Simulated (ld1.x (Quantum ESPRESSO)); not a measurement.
**Pseudopotential generation for Er: ultrasoft, PBE**

Aim: build the potential from the settings below, then test how well it stands in for the atom: other configurations, scattering, ghost states and the plane-wave cutoff that it needs.

Method: ld1.x (Quantum ESPRESSO) 7.5, PBE, scalar-relativistic.

## Step 1: Settings

The settings as typed:

- element: erbium (Er, Z = 68)
- type: ultrasoft
- frozen core: [Kr] 4d10
- valence charge: 22
- reference configuration: 4f12 5s2 5p6 5d0 6s2 6p0
- partial waves: 5s (bound): rcut 1.75, rcutus 2.15 bohr; 6s (bound): rcut 1.75, rcutus 2.15 bohr; 5p (bound): rcut 2.05, rcutus 2.30 bohr; 6p (bound, empty): rcut 2.05, rcutus 2.30 bohr; 5d (bound, empty): rc 0.80 bohr; 5d channel at 0.3 Ry: rc 0.80 bohr; 4f (bound): rcut 1.10, rcutus 1.30 bohr; 4f channel at 1.5 Ry: rcut 1.10, rcutus 1.30 bohr
- local potential: all-electron potential smoothed inside 0.85 bohr (lloc = -1)
- core correction: not asked for
- augmentation charge: built from norm-conserving waves at rcut, not smoothed further

## Step 2: Generating the potential

File Er.in:

```
 &input
   title='Er', zed=68., rel=1, dft='PBE', iswitch=3,
   config='[Xe] 4f12 5d0 6s2 6p0',
   nld=4, rlderiv=2.50, eminld=-6.0, emaxld=5.0, deld=0.02
 /
 &inputp
   pseudotype=3, tm=.true., lloc=-1, rcloc=0.85,
   nlcc=.false.,
   file_pseudopw='Er.UPF', file_wfcaegen='ae.wfc', file_wfcncgen='nc.wfc', file_beta='beta', file_chi='chi', file_wfcusgen='us.wfc'
 /
8
5S  1  0   2.00   0.00  1.75  2.15  0.0
6S  2  0   2.00   0.00  1.75  2.15  0.0
5P  2  1   6.00   0.00  2.05  2.30  0.0
6P  3  1   0.00   0.00  2.05  2.30  0.0
5D  3  2   0.00   0.00  0.80  0.80  0.0
5D  3  2   0.00   0.30  0.80  0.80  0.0
4F  4  3  12.00   0.00  1.10  1.30  0.0
4F  4  3   0.00   1.50  1.10  1.30  0.0
 &test
   configts(1)='4f12 5s2 5p6 5d0 6s2 6p0'
 /
```

On the command line:

```sh
$ ld1.x < Er.in > Er.out
```

Output in Er.out (without the banner and most projector matrices):

```text
     Program LD1 v.7.5
     --------------------------- All-electron run ----------------------------

     Er
     scalar relativistic calculation

     atomic number is 68.00
     dft =PBE   lsd =0 sic =0 latt =0  beta=0.20 tr2=1.0E-14
     Exchange-correlation= PBE
                           (   1   4   3   4   0   0   0)
     mesh =1267 r(mesh) = 100.03222 a.u. xmin = -7.00 dx = 0.01250
     1 Ry =  13.60569312 eV, c = 137.03599908

     n l     nl                  e(Ry)          e(Ha)          e(eV)
     1 0     1S 1( 2.00)     -4217.1390     -2108.5695    -57377.0984
     2 0     2S 1( 2.00)      -708.4555      -354.2277     -9639.0275
     2 1     2P 1( 6.00)      -626.5417      -313.2708     -8524.5339
     3 0     3S 1( 2.00)      -158.7371       -79.3686     -2159.7284
     3 1     3P 1( 6.00)      -133.8243       -66.9122     -1820.7729
     4 0     4S 1( 2.00)       -31.3107       -15.6554      -426.0042
     4 1     4P 1( 6.00)       -23.1195       -11.5597      -314.5563
     3 2     3D 1(10.00)      -102.6649       -51.3324     -1396.8267
     5 0     5S 1( 2.00)        -3.8116        -1.9058       -51.8596
     5 1     5P 1( 6.00)        -1.9391        -0.9695       -26.3823
     4 2     4D 1(10.00)       -12.1529        -6.0764      -165.3484
     4 3     4F 1(12.00)        -0.2304        -0.1152        -3.1351
     5 2     5D 1( 0.00)        -0.0672        -0.0336        -0.9139
     6 0     6S 1( 2.00)        -0.2816        -0.1408        -3.8307
     6 1     6P 1( 0.00)        -0.0833        -0.0416        -1.1331

     final scf error:  7.5E-15 reached in  36 iterations

     Etot =  -26172.745710 Ry,  -13086.372855 Ha, -356098.346315 eV

     Ekin =   28379.594836 Ry,   14189.797418 Ha,  386124.058287 eV
     Encl =  -64237.700355 Ry,  -32118.850178 Ha, -873998.437961 eV
     Eh   =   10240.621545 Ry,    5120.310772 Ha,  139330.754124 eV
     Exc  =    -555.261735 Ry,    -277.630867 Ha,   -7554.720765 eV

     normalization and overlap integrals

     s(1S/1S) =  1.000000  <r> =   0.0204  <r2> =    0.0006  r(max) =   0.0128
     s(2S/2S) =  1.000000  <r> =   0.0865  <r2> =    0.0088  r(max) =   0.0728
     s(2P/2P) =  1.000000  <r> =   0.0767  <r2> =    0.0072  r(max) =   0.0596
     s(3S/3S) =  1.000000  <r> =   0.2253  <r2> =    0.0580  r(max) =   0.2081
     s(3P/3P) =  1.000000  <r> =   0.2245  <r2> =    0.0584  r(max) =   0.2030
     s(4S/4S) =  1.000000  <r> =   0.5081  <r2> =    0.2915  r(max) =   0.4750
     s(4P/4P) =  1.000000  <r> =   0.5390  <r2> =    0.3307  r(max) =   0.4931
     s(3D/3D) =  1.000000  <r> =   0.2038  <r2> =    0.0487  r(max) =   0.1662
     s(5S/5S) =  1.000000  <r> =   1.2532  <r2> =    1.7706  r(max) =   1.1113
     s(5P/5P) =  1.000000  <r> =   1.4970  <r2> =    2.5602  r(max) =   1.2751
     s(4D/4D) =  1.000000  <r> =   0.5837  <r2> =    0.3958  r(max) =   0.5120
     s(4F/4F) =  1.000000  <r> =   0.8327  <r2> =    0.9773  r(max) =   0.5120
     s(5D/5D) =  1.000000  <r> =   3.6848  <r2> =   17.9426  r(max) =   2.1022
     s(6S/6S) =  1.000000  <r> =   4.0183  <r2> =   18.4506  r(max) =   3.3804
     s(6P/6P) =  1.000000  <r> =   5.8984  <r2> =   40.3831  r(max) =   4.7374

     ------------------------ End of All-electron run ------------------------

     --------------------- Generating US pseudopotential ---------------------

      Generating local potential from pseudized AE potential:
      Matching radius rcloc =   0.8500

      Local pseudo, rcloc= 0.844 Estimated cut-off energy=    34.88 Ry

      Wfc   5S  rcut= 1.743  Using Troullier-Martins method
      Wfc-us  5S rcutus= 2.129  Estimated cut-off energy=    12.30 Ry

      Wfc   6S  rcut= 1.743  Using Troullier-Martins method
      Wfc-us  6S rcutus= 2.129  Estimated cut-off energy=    24.94 Ry

      Wfc   5P  rcut= 2.025  Using Troullier-Martins method
      Wfc-us  5P rcutus= 2.294  Estimated cut-off energy=    16.07 Ry

      Wfc   6P  rcut= 2.025  Using Troullier-Martins method
      Wfc-us  6P rcutus= 2.294  Estimated cut-off energy=    29.33 Ry

      Wfc   5D  rcut= 0.803  Using Troullier-Martins method

      Wfc   5D  rcut= 0.803  Using Troullier-Martins method

      Wfc   4F  rcut= 1.111  Using Troullier-Martins method
      Wfc-us  4F rcutus= 1.291  Estimated cut-off energy=    95.31 Ry

      Wfc   4F  rcut= 1.111  Using Troullier-Martins method
      Wfc-us  4F rcutus= 1.291  Estimated cut-off energy=   150.78 Ry

     ------------------- End of pseudopotential generation -------------------

     [... the all-electron block is printed once more ...]


     Computing logarithmic derivative in   2.48870

       Warning: n=3, l=2 expected 0 nodes, found 2
       Setting wfc to zero for this iteration
       (This warning will only be printed once per wavefunction)

       Zero norm: self consistency problem; state:  4 (l=  2, j=0.0)

       Warning: n=3, l=1 expected 1 nodes, found 2
       Setting wfc to zero for this iteration
       (This warning will only be printed once per wavefunction)

       Zero norm: self consistency problem; state:  6 (l=  1, j=0.0)
     Computing logarithmic derivative in   2.48870
     Computing the partial wave expansion
     R is outside the sphere for l=    0 j= 0.00
     R is outside the sphere for l=    0 j= 0.00
     R is outside the sphere for l=    1 j= 0.00
     R is outside the sphere for l=    1 j= 0.00
     R is outside the sphere for l=    2 j= 0.00
     R is outside the sphere for l=    2 j= 0.00
     R is outside the sphere for l=    3 j= 0.00
     R is outside the sphere for l=    3 j= 0.00

     ---------------------- Testing the pseudopotential ----------------------

     Er
     scalar relativistic calculation

     atomic number is 68.00   valence charge is 22.00
     dft =PBE   lsd =0 sic =0 latt =0  beta=0.20 tr2=1.0E-14
     mesh =1267 r(mesh) = 100.03222 xmin = -7.00 dx = 0.01250

     n l     nl             e AE (Ry)        e PS (Ry)    De AE-PS (Ry)
     4 3     4F   1(12.00)       -0.23043       -0.34089        0.11046  !
     1 0     5S   1( 2.00)       -3.81161       -3.89730        0.08569  !
     2 1     5P   1( 6.00)       -1.93906       -2.01807        0.07900  !
     3 2     5D   1( 0.00)       -0.06717       -0.06717        0.00000
     2 0     6S   1( 2.00)       -0.28155       -0.26197       -0.01958  !
     3 1     6P   1( 0.00)       -0.08328       -0.08328        0.00000

     eps = 8.3E-15  iter = 37

     Etot =  -26172.745710 Ry,  -13086.372855 Ha, -356098.346315 eV
     Etotps =  -378.370077 Ry,    -189.185039 Ha,   -5147.987155 eV

     Ekin =      96.348998 Ry,      48.174499 Ha,    1310.894902 eV
     Encl =   -1085.768069 Ry,    -542.884034 Ha,  -14772.627147 eV
     Ehrt =     364.854919 Ry,     182.427459 Ha,    4964.104061 eV
     Ecxc =     -36.320763 Ry,     -18.160382 Ha,    -494.169156 eV
     Epseu=     282.514838 Ry,     141.257419 Ha,    3843.810185 eV

     ---------------------- End of pseudopotential test ----------------------
```

Run time: 2.8 s. Hardware: 1 thread of Neoverse-V2, shared host. (Generation and the later configuration tests together.)

All-electron and pseudo partial waves u(r) = r·R(r), from the program's wave files:

```tsv
r (bohr)	5d AE	5d PS
0.115	0.1235	0.3838
0.230	0.0130	0.0091
0.345	-0.1500	0.0000
0.460	-0.1930	0.0000
0.575	-0.1381	0.0000
0.690	-0.0391	0.0009
0.805	0.0689	0.0689
0.920	0.1690	0.1690
1.035	0.2549	0.2549
1.150	0.3252	0.3252
1.265	0.3809	0.3809
1.380	0.4237	0.4237
1.495	0.4557	0.4557
1.610	0.4789	0.4789
1.725	0.4949	0.4949
1.840	0.5051	0.5051
1.955	0.5110	0.5110
2.070	0.5133	0.5133
2.185	0.5130	0.5130
2.300	0.5106	0.5106
2.415	0.5067	0.5067
2.530	0.5016	0.5016
2.645	0.4957	0.4957
2.760	0.4891	0.4891
2.875	0.4822	0.4822
2.990	0.4749	0.4749
```

## Step 3: Configuration tests

File Er.test.in:

```
 &input
   title='Er', zed=68., rel=1, dft='PBE', iswitch=2,
   config='[Xe] 4f12 5d0 6s2 6p0'
 /
 &test
   file_pseudo='Er.UPF', nconf=8,
   configts(1)='4f12 5s2 5p6 5d0 6s2 6p0',
   configts(2)='4f12 5s2 5p6 5d0 6s1 6p0',
   configts(3)='4f12 5s2 5p6 5d0 6s0 6p0',
   configts(4)='4f11 5s2 5p6 5d0 6s0 6p0',
   configts(5)='4f12 5s2 5p6 5d0 6s0 6p1',
   configts(6)='4f12 5s1 5p6 5d0 6s2 6p0',
   configts(7)='4f13 5s2 5p6 5d0 6s0 6p0',
   configts(8)='4f12 5s2 5p6 5d1 6s0 6p0'
 /
```

On the command line:

```sh
$ ld1.x < Er.test.in > Er.test.out
```

Er.test.out, the pseudopotential blocks, each with the warnings that came before it:

```text
     Warning: n=3, l=1 expected 1 nodes, found 2
     Warning: n=3, l=2 expected 0 nodes, found 2
     ---------------------- Testing the pseudopotential ----------------------

     Er
     scalar relativistic calculation

     atomic number is 68.00   valence charge is 22.00
     dft =PBE   lsd =0 sic =0 latt =0  beta=0.20 tr2=1.0E-14
     mesh =1267 r(mesh) = 100.03222 xmin = -7.00 dx = 0.01250

     n l     nl             e AE (Ry)        e PS (Ry)    De AE-PS (Ry)
     4 3     4F   1(12.00)       -0.23043       -0.34089        0.11046  !
     1 0     5S   1( 2.00)       -3.81161       -3.89730        0.08569  !
     2 1     5P   1( 6.00)       -1.93906       -2.01807        0.07900  !
     3 2     5D   1( 0.00)       -0.06717       -0.06717        0.00000
     2 0     6S   1( 2.00)       -0.28155       -0.26197       -0.01958  !
     3 1     6P   1( 0.00)       -0.08328       -0.08328        0.00000

     eps = 8.3E-15  iter = 37

     Etot =  -26172.745710 Ry,  -13086.372855 Ha, -356098.346315 eV
     Etotps =  -378.370077 Ry,    -189.185039 Ha,   -5147.987155 eV

     Ekin =      96.348998 Ry,      48.174499 Ha,    1310.894901 eV
     Encl =   -1085.768069 Ry,    -542.884034 Ha,  -14772.627147 eV
     Ehrt =     364.854919 Ry,     182.427459 Ha,    4964.104061 eV
     Ecxc =     -36.320763 Ry,     -18.160382 Ha,    -494.169156 eV
     Epseu=     282.514838 Ry,     141.257419 Ha,    3843.810185 eV

     ---------------------- End of pseudopotential test ----------------------

     ---------------------- Testing the pseudopotential ----------------------

     Er
     [...]
     n l     nl             e AE (Ry)        e PS (Ry)    De AE-PS (Ry)
     4 3     4F   1(12.00)       -0.71428       -0.78770        0.07342  !
     1 0     5S   1( 2.00)       -4.30073       -4.34878        0.04806  !
     2 1     5P   1( 6.00)       -2.42710       -2.46964        0.04254  !
     3 2     5D   1( 0.00)       -0.48993       -0.48993        0.00000
     2 0     6S   1( 1.00)       -0.66574       -0.61107       -0.05467  !
     3 1     6P   1( 0.00)       -0.40271       -0.40271        0.00000

     eps = 6.1E-15  iter = 53

     Etot =  -26172.276656 Ry,  -13086.138328 Ha, -356091.964506 eV
     Etotps =  -377.936640 Ry,    -188.968320 Ha,   -5142.089944 eV
     dEtot_ae =       0.469054 Ry
     dEtot_ps =       0.433437 Ry,   Delta E=       0.035617 Ry

     [...]
     ---------------------- End of pseudopotential test ----------------------

     Warning: n=4, l=3 expected 0 nodes, found 1
     ---------------------- Testing the pseudopotential ----------------------

     Er
     [...]
     n l     nl             e AE (Ry)        e PS (Ry)    De AE-PS (Ry)
     4 3     4F   1(12.00)       -1.28158       -1.20669       -0.07489  !
     1 0     5S   1( 2.00)       -4.87461       -4.84816       -0.02645  !
     2 1     5P   1( 6.00)       -2.99670       -2.97912       -0.01757  !
     3 2     5D   1( 0.00)       -0.99065       -0.99065        0.00000
     2 0     6S   1( 0.00)       -1.09388       -0.98790       -0.10599  !
     3 1     6P   1( 0.00)       -0.75666       -0.75666        0.00000

     eps = 7.8E-15  iter = 51

     Etot =  -26171.398004 Ry,  -13085.699002 Ha, -356080.009848 eV
     Etotps =  -377.083259 Ry,    -188.541630 Ha,   -5130.479110 eV
     dEtot_ae =       1.347706 Ry
     dEtot_ps =       1.286818 Ry,   Delta E=       0.060888 Ry

     [...]
     ---------------------- End of pseudopotential test ----------------------

     BEWARE! Errors in PS-KS equations
     Warning: n=1, l=0 expected 0 nodes, found 1
     Warning: n=2, l=0 expected 1 nodes, found 5
     Warning: n=2, l=1 expected 0 nodes, found 1
     ---------------------- Testing the pseudopotential ----------------------

     Er
     [...]
     n l     nl             e AE (Ry)        e PS (Ry)    De AE-PS (Ry)
     4 3     4F   1(11.00)       -2.60479       -0.27708       -2.32771  !
     1 0     5S   1( 2.00)       -6.02604       -2.03720       -3.98883  !
     2 1     5P   1( 6.00)       -4.06990       -4.51696        0.44706  !
     3 2     5D   1( 0.00)       -1.83607       -1.83607        0.00000
     2 0     6S   1( 0.00)       -1.74015       -1.74015        0.00000
     3 1     6P   1( 0.00)       -1.30360       -1.30360        0.00000

     eps = 5.0E-15  iter = 47

     Etot =  -26169.471292 Ry,  -13084.735646 Ha, -356053.795591 eV
     Etotps =   -34.224023 Ry,     -17.112011 Ha,    -465.641551 eV
     dEtot_ae =       3.274418 Ry
     dEtot_ps =     344.146054 Ry,   Delta E=    -340.871636 Ry

     [...]
     ---------------------- End of pseudopotential test ----------------------
```

5 tests gave no usable energy difference (4f11 5s2 5p6 5d0 6s0 6p0; 4f12 5s2 5p6 5d0 6s0 6p1; 4f12 5s1 5p6 5d0 6s2 6p0; 4f13 5s2 5p6 5d0 6s0 6p0; others); the test run stopped with "negative rho".

Excitation and ionisation energies from 4f12 5s2 5p6 5d0 6s2 6p0, with the error of the potential. A star marks tests that logged a warning.

| valence configuration | charge | ΔE all-electron (eV) | error AE − PS (meV) |
| --- | --- | --- | --- |
| 4f12 5s2 5p6 5d0 6s1 6p0 | +1 | 6.382 | +485 |
| 4f12 5s2 5p6 5d0 6s0 6p0 * | +2 | 18.336 | +828 |

## Step 4: Logarithmic derivatives

Taken from the files of the generation run. The phase is arctan(r·u′/u) with u = r·R, unwrapped, with energies in Ry. A pole is an energy at which the radial function vanishes at the test radius. The pseudo phase is shifted by a multiple of π to meet the all-electron one at the reference energy. Levels narrower than the energy grid can be missing from the poles. Left out: s, p, where the overlap operator is not positive , so their phases aren't trusted. The last column is the largest difference on the grid between −1 and +1 Ry.

| channel | radius (bohr) | reference (Ry) | poles AE | poles PS | window around the reference with phases within 0.05 rad (Ry) | largest difference near zero (rad) |
| --- | --- | --- | --- | --- | --- | --- |
| d | 2.49 | -0.07 | 1.38 | -1.07, 1.33 | not even at the reference energy | 0.125 |
| f | 2.49 | -0.23 | -0.17 | -0.28, 0.44 | not even at the reference energy | 3.107 |

Phases (rad) along the scan:

```tsv
E (Ry)	f AE	f PS	d AE	d PS
-6.00	1.418	1.418	1.403	4.544
-5.48	1.412	1.412	1.395	4.535
-4.96	1.406	1.405	1.385	4.526
-4.44	1.398	1.397	1.374	4.514
-3.92	1.389	1.388	1.360	4.499
-3.40	1.378	1.377	1.343	4.481
-2.88	1.366	1.365	1.320	4.457
-2.36	1.350	1.349	1.288	4.424
-1.84	1.330	1.328	1.241	4.372
-1.32	1.301	1.298	1.160	4.272
-0.80	1.250	1.237	0.983	0.981
-0.28	0.254	-1.590	0.378	0.283
0.24	-1.868	-1.902	-0.959	-1.024
0.76	-1.978	-5.085	-1.398	-1.416
1.28	-2.137	-5.221	-1.551	-1.560
1.80	-2.492	-5.462	-1.639	-1.647
2.32	-3.360	-6.015	-1.709	-1.720
2.84	-4.128	-6.871	-1.782	-1.806
3.36	-4.427	-7.354	-1.881	-1.944
3.88	-4.565	-7.564	-2.052	-2.319
4.40	-4.646	-7.675	-2.463	-3.738
4.92	-4.704	-7.743	-3.446	-4.465
```

## Step 5: Cutoff and ghost test in a Bessel basis

This step uses the generator's waves and projectors in a separate script. Basis: spherical Bessel functions vanishing at 20 bohr, q² up to the cutoff; potential fixed at the reference.

Even at 400 Ry an occupied level stays 193 mRy from its reference, so no cutoffs are read; the levels have long settled, so the basis size isn't the cause: the level found isn't the valence state, or the test fails for this file. The basis also finds a d level at -8.12 Ry, below the valence levels, which may be a ghost. The overlap operator is not positive in s, p (lowest eigenvalue -1.147), so the test is not defined there. The ghost test is not conclusive.

## Step 6: What came out

```
                                                quantity                                                                                      value
                                                 cutoffs                                                                             not determined
                                            bound ghosts                                                                             not determined
                       largest miss of a reference level                                                                              1503 meV (4f)
                            largest test error (AE − PS)  +828 meV, for 4f12 5s2 5p6 5d0 6s0 6p0 (one of 3 tests with a warning) (5 tests unsolved)
largest phase difference near zero energy, channels read                                                                                  3.107 rad
         lowest eigenvalue of the overlap (Bessel basis)                                                                                 -1.147 (p)
```

The overlap operator is not positive definite in s, p, so a plane-wave run would break down once the basis is large enough. Already in the reference configuration the 4f level is off by 1503 meV. The worst unpolarised test, 4f12 5s2 5p6 5d0 6s0 6p0, is off by 828 meV on 18.3 eV; by total energies transferability rates as poor. The test run broke off, so later configurations gave nothing; the verdict rests on few tests. Even at 400 Ry an occupied level stays 193 mRy from its reference, so no cutoffs are read; the levels have long settled, so the basis size isn't the cause: the level found isn't the valence state, or the test fails for this file. The basis also finds a d level at -8.12 Ry, below the valence levels, which may be a ghost. Ghosts could not be judged. Near zero energy the largest phase difference among the channels read is 3.11 rad, in the f channel. A step near π is an extra or missing state, not a misfit of shape. The pseudo curves have poles with no partner nearby in the atom's: d at -1.07 Ry, f at 0.44 Ry. At positive energy that is a spurious or a displaced resonance. All of this concerns the isolated atom, not yet a solid.
